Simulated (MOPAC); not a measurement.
# PM7- run of SeF4 (Selenium tetrafluoride)

What is the adiabatic ionisation energy of SeF4 (Selenium tetrafluoride) at PM7-? 

Program for the calculation: MOPAC 23.2.5.

3 further runs of the same task are left out: 2 that didn't finish, 1 set aside as unsound or not needed.

### Step 1. Starting point

SeF4 has 5 atoms, charge 0, and is taken as a singlet. SMILES: `F[Se](F)(F)F`. All atoms were displaced at random from a relaxed shape. The run starts from this shape.

Bond lengths: F1–Se2 1.766 Å, Se2–F3 1.795 Å, Se2–F4 1.788 Å, Se2–F5 1.786 Å. Angles: F1–Se2–F3 134.4°, F1–Se2–F4 81.1°, F1–Se2–F5 82.2°, F3–Se2–F4 80.5°, F3–Se2–F5 82.2°, F4–Se2–F5 135.0°.

### Step 2. A geometry optimisation at PM7-

The input, mol.mop:

```
GNORM=0.01 CYCLES=300 MULLIK BONDS DISP PM7- THREADS=1 AUX(PRECISION=6)


F 0.752979 1 -1.133014 1 0.925763 1
Se 0.300965 1 -0.108887 1 -0.440725 1
F -0.927309 1 1.174116 1 -0.697417 1
F -1.185361 1 -1.096425 1 -0.333148 1
F 1.054480 1 1.155491 1 0.571096 1
```

On the command line:

```console
$ mopac mol.mop
```

mol.out:

```text
MOPAC v23.2.5
PM7- CALCULATION RESULTS
[...]
 *  GNORM      - EXIT WHEN GRADIENT NORM DROPS BELOW 0.010
[...]
           Empirical Formula: F4 Se  =     5 atoms
      MOLECULAR POINT GROUP   :   C2
[...]
 CYCLE:     1 TIME:   0.000 TIME LEFT:  2.00D  GRAD.:    66.165 HEAT: -201.9993
[...]
 CYCLE:    41 TIME:   0.004 TIME LEFT:  2.00D  GRAD.:     0.012 HEAT: -208.0585
[...]
     SCF FIELD WAS ACHIEVED
[...]
                              SUM =       -208.05847 KCAL/MOL = FINAL HEAT OF FORMATION
          TOTAL ENERGY            =      -2022.22695 EV
          ELECTRONIC ENERGY       =      -4517.32731 EV
          CORE-CORE REPULSION     =       2495.10036 EV
          COSMO AREA              =         99.94 SQUARE ANGSTROMS
          COSMO VOLUME            =         85.42 CUBIC ANGSTROMS
          GRADIENT NORM           =          0.01228          =       0.00549 PER ATOM
          IONIZATION POTENTIAL    =         10.511453 EV
          HOMO LUMO ENERGIES (EV) =        -10.511 -0.644
          NO. OF FILLED LEVELS    =         17
          MOLECULAR WEIGHT        =        154.9536         POINT GROUP:  C2v
[...]
                             CARTESIAN COORDINATES
   1    F        0.384172726    -0.818564721     1.103463990
   2   Se        0.290327111    -0.108731138    -0.444846463
   3    F       -0.956758170     1.027877494    -0.194141494
   4    F       -1.015298909    -1.224281968    -0.683284308
   5    F        1.304360408     1.114819445     0.248658075
           Empirical Formula: F4 Se  =     5 atoms
      MOLECULAR POINT GROUP   :   C2v
[...]
              NET ATOMIC CHARGES AND DIPOLE CONTRIBUTIONS
  ATOM NO.   TYPE          CHARGE      No. of ELECS.   s-Pop       p-Pop
    1          F          -0.367094        7.3671     1.97239     5.39470
    2         Se           1.876951        4.1230     1.93354     2.18950
    3          F          -0.367095        7.3671     1.97239     5.39470
    4          F          -0.571371        7.5714     1.97416     5.59721
    5          F          -0.571391        7.5714     1.97417     5.59722
 DIPOLE           X         Y         Z       TOTAL
 POINT-CHG.     2.834    -1.049    -4.421     5.355
 HYBRID        -0.605     0.224     0.943     1.143
 SUM            2.229    -0.825    -3.478     4.212
[...]
 * JOB ENDED NORMALLY *
[...]
```

Run time: 0.06 s. Hardware: 1 thread of Intel Xeon 6975P-C (Granite Rapids), shared host.

Steps, from the record of the run:

| step | energy from the first frame kept (eV) | largest force (eV/Å) |
| --- | --- | --- |
| 0 | 0.0000 | 1.4809 |
| 2 | -0.1309 | 1.9560 |
| 4 | -0.1961 | 0.2365 |
| 6 | -0.2015 | 0.0457 |
| 8 | -0.2020 | 0.0220 |
| 10 | -0.2020 | 0.0104 |
| 12 | -0.2022 | 0.0781 |
| 14 | -0.2082 | 0.5257 |
| 16 | -0.2344 | 0.3583 |
| 18 | -0.2521 | 0.1203 |
| 20 | -0.2614 | 0.1692 |
| 22 | -0.2626 | 0.0371 |
| 24 | -0.2627 | 0.0092 |
| 26 | -0.2627 | 0.0029 |
| 28 | -0.2628 | 0.0026 |
| 30 | -0.2628 | 0.0004 |
| 32 | -0.2628 | 0.0003 |
| 34 | -0.2628 | 0.0003 |
| 36 | -0.2628 | 0.0003 |
| 38 | -0.2628 | 0.0003 |
| 40 | -0.2628 | 0.0003 |

After the run. Bond lengths: F1–Se2 1.706 Å, Se2–F3 1.706 Å, Se2–F4 1.734 Å, Se2–F5 1.734 Å. Angles: F1–Se2–F3 100.6°, F1–Se2–F4 84.2°, F1–Se2–F5 84.2°, F3–Se2–F4 84.2°, F3–Se2–F5 84.2°, F4–Se2–F5 161.7°.

### Step 3. The doublet cation: a geometry optimisation at PM7-

The input, f4se.mop:

```
CHARGE=1 GNORM=0.05 DISP CYCLES=300 PM7- AUX(PRECISION=6) THREADS=1


F 0.384173 1 -0.818565 1 1.103464 1
Se 0.290327 1 -0.108731 1 -0.444846 1
F -0.956758 1 1.027877 1 -0.194141 1
F -1.015299 1 -1.224282 1 -0.683284 1
F 1.304360 1 1.114819 1 0.248658 1
```

On the command line:

```console
$ mopac f4se.mop
```

f4se.out:

```text
MOPAC v23.2.5
PM7- CALCULATION RESULTS
[...]
 *  GNORM      - EXIT WHEN GRADIENT NORM DROPS BELOW 0.050
[...]
           Empirical Formula: F4 Se  =     5 atoms
      MOLECULAR POINT GROUP   :   C2v
[...]
 CYCLE:     1 TIME:   0.004 TIME LEFT:  2.00D  GRAD.:    68.162 HEAT:  28.82725
[...]
 CYCLE:    23 TIME:   0.000 TIME LEFT:  2.00D  GRAD.:     0.048 HEAT:  6.905403
[...]
     SCF FIELD WAS ACHIEVED
[...]
                              SUM =          6.90540 KCAL/MOL = FINAL HEAT OF FORMATION
          TOTAL ENERGY            =      -2012.90524 EV
          ELECTRONIC ENERGY       =      -4416.10183 EV
          CORE-CORE REPULSION     =       2403.19659 EV
          COSMO AREA              =        100.12 SQUARE ANGSTROMS
          COSMO VOLUME            =         83.31 CUBIC ANGSTROMS
          GRADIENT NORM           =          0.04786          =       0.02140 PER ATOM
          IONIZATION POTENTIAL    =         14.946058 EV
          ALPHA SOMO LUMO (EV)    =        -14.946 -5.971
          BETA  SOMO LUMO (EV)    =        -18.953 -8.935
          NO. OF ALPHA ELECTRONS  =         17
          NO. OF BETA  ELECTRONS  =         16
          MOLECULAR WEIGHT        =        154.9536         POINT GROUP:  Td
[...]
                             CARTESIAN COORDINATES
   1    F        0.332455988    -0.835639511     1.350517205
   2   Se        0.050825417    -0.020460263    -0.071616055
   3    F       -1.156156156     1.099873002     0.161401687
   4    F       -0.413342361    -1.100246712    -1.248347047
   5    F        1.441781113     0.755908095    -0.549764251
           Empirical Formula: F4 Se  =     5 atoms
      MOLECULAR POINT GROUP   :   Td
[...]
              NET ATOMIC CHARGES AND DIPOLE CONTRIBUTIONS
  ATOM NO.   TYPE          CHARGE      No. of ELECS.   s-Pop       p-Pop
    1          F          -0.318833        7.3188     1.97118     5.34765
    2         Se           2.275344        3.7247     1.81139     1.91327
    3          F          -0.318834        7.3188     1.97118     5.34766
    4          F          -0.318847        7.3188     1.97118     5.34767
    5          F          -0.318830        7.3188     1.97117     5.34766
 DIPOLE           X         Y         Z       TOTAL
 POINT-CHG.    -0.003    -0.004    -0.001     0.005
 HYBRID         0.000     0.001     0.000     0.001
 SUM           -0.002    -0.003    -0.000     0.004
[...]
                    (S**2)  =    0.758695
[...]
 * JOB ENDED NORMALLY *
[...]
```

It took 0.06 s on 1 thread of Intel Xeon 6975P-C (Granite Rapids), shared host.

Steps, from the record of the run:

| step | energy from the first frame kept (eV) | largest force (eV/Å) |
| --- | --- | --- |
| 0 | 0.0000 | 2.4963 |
| 1 | -0.1307 | 1.3753 |
| 2 | -0.2519 | 1.6713 |
| 3 | -0.4719 | 0.6878 |
| 4 | -0.6005 | 1.0004 |
| 5 | -0.6946 | 1.1588 |
| 6 | -0.8569 | 0.7551 |
| 7 | -0.8803 | 1.3309 |
| 8 | -0.8955 | 0.8493 |
| 9 | -0.9254 | 0.1633 |
| 10 | -0.9297 | 0.1228 |
| 11 | -0.9331 | 0.1158 |
| 12 | -0.9422 | 0.1905 |
| 13 | -0.9473 | 0.0736 |
| 14 | -0.9501 | 0.0442 |
| 15 | -0.9502 | 0.0284 |
| 16 | -0.9503 | 0.0241 |
| 17 | -0.9505 | 0.0309 |
| 18 | -0.9506 | 0.0190 |
| 19 | -0.9506 | 0.0103 |
| 20 | -0.9506 | 0.0017 |
| 21 | -0.9506 | 0.0015 |
| 22 | -0.9506 | 0.0013 |

After the run. Bond lengths: F1–Se2 1.663 Å, Se2–F3 1.663 Å, Se2–F4 1.663 Å, Se2–F5 1.663 Å. Angles: F1–Se2–F3 109.5°, F1–Se2–F4 109.5°, F1–Se2–F5 109.5°, F3–Se2–F4 109.5°, F3–Se2–F5 109.4°, F4–Se2–F5 109.5°.

### Step 4. Outcome

Level: PM7-.

| quantity | value |
| --- | --- |
| run 1, PM7-: total energy at the end | -74.31547 Eh |
| run 1, PM7-: dipole moment | 4.21 D |
| run 1, PM7-: HOMO energy | -10.51 eV |
| run 1, PM7-: LUMO energy | -0.64 eV |
| run 1, PM7-: HOMO–LUMO gap | 9.87 eV |
| run 1, PM7-: heat of formation | -208.1 kcal/mol |
| doublet cation: total energy at the end | -73.97290 Eh |
| doublet cation: HOMO energy (over α and β) | -14.95 eV |
| doublet cation: LUMO energy (over α and β) | -8.94 eV |
| doublet cation: heat of formation | 6.9 kcal/mol |
| doublet cation: ⟨S²⟩ | 0.759 |
| adiabatic ionisation energy (to the doublet cation, no zero-point term) | 9.322 eV |

In words: The adiabatic ionisation energy (to the doublet cation, no zero-point term) is 9.32 eV (215 kcal/mol). The optimisation (run 1, PM7-) took 40 steps and changed the energy by -0.263 eV. Mulliken charges (run 1, PM7-) run from -0.58 on F5 to +1.91 on Se2. The optimisation (doublet cation) took 22 steps and changed the energy by -0.951 eV.
